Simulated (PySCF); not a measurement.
**CCSDT/def2-SVP (core potential) run of CTeS (Carbon sulfide Telluride)**

What is the energy change on altering one bond length of CTeS (Carbon sulfide Telluride) at CCSDT/def2-SVP (core potential)? The job is set up through a Python script.

The results are computed with PySCF 2.14.0.

3 further runs of the same task are left out: 3 set aside as unsound or not needed. Runs told in other sessions of the task aren't counted.

### 1 The molecule

CTeS has 3 atoms, charge 0, and is taken as a singlet. As SMILES, `S=C=[Te]`. The shape comes from GFN2-xTB, which is rough for such elements, and wasn't checked as a minimum.

Bond lengths: S1–C2 1.552 Å, C2–Te3 1.904 Å. Angles: S1–C2–Te3 179.9°.

### 2 A single-point energy at CCSDT/def2-SVP (core potential)

run.py

```python
from pyscf import gto, scf, cc

mol = gto.Mole()
mol.atom = 'S 1.302860 0.681650 0.790390; C 0.092070 0.046960 0.055760; Te -1.394930 -0.728610 -0.846150'
mol.verbose = 4
mol.ecp = {'Te': 'def2-svp'}
mol.basis = 'def2-svp'
mol.max_memory = 1860
mol.build()

calc0 = scf.RHF(mol)
calc0.conv_tol = 1e-10
calc0.kernel()
if not calc0.converged:
    calc0 = calc0.newton().run(calc0.mo_coeff, calc0.mo_occ)

mycc = cc.CCSDT(calc0, frozen=10)
mycc.kernel()
energy = mycc.e_tot
print('E = %.10f Eh' % energy)
```

Command:

```console
OMP_NUM_THREADS=1 python run.py
```

Log:

```text
PySCF version 2.14.0

[INPUT] num. atoms = 3
[INPUT] num. electrons = 46
[INPUT] charge = 0
[INPUT] spin (= nelec alpha-beta = 2S) = 0
[INPUT] symmetry False subgroup None
[INPUT] Mole.unit = angstrom
[INPUT] Symbol           X                Y                Z      unit          X                Y                Z       unit  Magmom
[INPUT]  1 S      1.302860000000   0.681650000000   0.790390000000 AA    2.462048578651   1.288131812810   1.493620631595 Bohr   0.0
[INPUT]  2 C      0.092070000000   0.046960000000   0.055760000000 AA    0.173987084289   0.088741538810   0.105371128706 Bohr   0.0
[INPUT]  3 Te    -1.394930000000  -0.728610000000  -0.846150000000 AA   -2.636035662940  -1.376873351619  -1.598991760301 Bohr   0.0

nuclear repulsion = 131.545083950629
number of shells = 24
number of NR pGTOs = 121
number of NR cGTOs = 58
basis = def2-svp
ecp = {'Te': 'def2-svp'}

[... 45 lines left out ...]
converged SCF energy = -702.193376523223
[... 16 lines left out ...]
WARN: A large `blksize` is being used, which may cause large memory consumption
[... 4 lines left out ...]
Init t2, MP2 energy = -702.578959754131  E_corr(MP2) -0.385583230908
[... 19 lines left out ...]
RCCSDT converged
[... 3 lines left out ...]
E = -702.6093947409 Eh
```

Wall time 18 min (1 thread of Arm Neoverse V2, shared host); peak memory 1.3 GiB.

### 3 The distorted shape

input.xyz

```xyz
3
CSTe
S      1.666077     0.872047     1.010767
C      0.092070     0.046960     0.055760
Te    -1.394930    -0.728610    -0.846150
```

run.py

```python
from pyscf import gto, scf, cc

system = gto.Mole()
system.atom = 'input.xyz'
system.verbose = 3
system.ecp = {'Te': 'def2-svp'}
system.basis = 'def2-svp'
system.max_memory = 1860
system.spin = 0
system.build()

calc0 = scf.RHF(system)
calc0.conv_tol = 1e-10
calc0.kernel()
if not calc0.converged:
    calc0 = calc0.newton().run(calc0.mo_coeff, calc0.mo_occ)

mycc = cc.CCSDT(calc0, frozen=10)
mycc.kernel()
energy = mycc.e_tot
print('Final energy', energy)
```

Command:

```console
OMP_NUM_THREADS=1 python run.py
```

Log:

```text
converged SCF energy = -702.084232681999
_make_eris_incore_RCCSDT

WARN: A large `blksize` is being used, which may cause large memory consumption
      for storing contraction intermediates. If memory is sufficient, consider using
      `pyscf.cc.rccsdt_highm.RCCSDT` instead.

RCCSDT converged
E(RCCSDT) = -702.5219072635738   E_corr = -0.4376745815749214
E_corr(same-spin) = -0.10383709082427
E_corr(oppo-spin) = -0.333837490750651
Final energy -702.5219072635738
```

Run time: 20 min. Hardware: 1 thread of Arm Neoverse V2, shared host; peak memory 1.3 GiB.

### 4 Outcome

At CCSDT/def2-SVP (core potential), 10 core orbitals frozen:

| quantity | value |
| --- | --- |
| first shape: total energy | -702.60939 Eh |
| first shape: dipole moment (Hartree–Fock density) | 0.20 D |
| first shape: HOMO energy (Hartree–Fock orbitals) | -8.75 eV |
| first shape: LUMO energy (Hartree–Fock orbitals) | 0.92 eV |
| first shape: HOMO–LUMO gap (Hartree–Fock orbitals) | 9.67 eV |
| first shape: correlation energy (10 core orbitals frozen) | -416.0 mEh |
| first shape: T1 diagnostic | 0.020 |
| distorted shape: total energy | -702.52191 Eh |
| distorted shape: dipole moment (Hartree–Fock density) | 4.02 D |
| distorted shape: HOMO energy (Hartree–Fock orbitals) | -9.13 eV |
| distorted shape: LUMO energy (Hartree–Fock orbitals) | -0.14 eV |
| distorted shape: HOMO–LUMO gap (Hartree–Fock orbitals) | 8.99 eV |
| distorted shape: correlation energy (10 core orbitals frozen) | -437.7 mEh |
| distorted shape: T1 diagnostic | 0.041 |
| energy change with the S1–C2 bond stretched from 1.552 to 2.017 Å | 2.381 eV |

What this shows: With the S1–C2 bond stretched from 1.552 to 2.017 Å the energy rises by 2.38 eV (55 kcal/mol). The first shape isn't relaxed at this level, so the change isn't measured from a minimum. The T1 diagnostic (first shape) of 0.020 is above the customary mark for such species, so a single reference may not serve. The T1 diagnostic (distorted shape) of 0.041 is above the customary mark for such species, so a single reference may not serve.
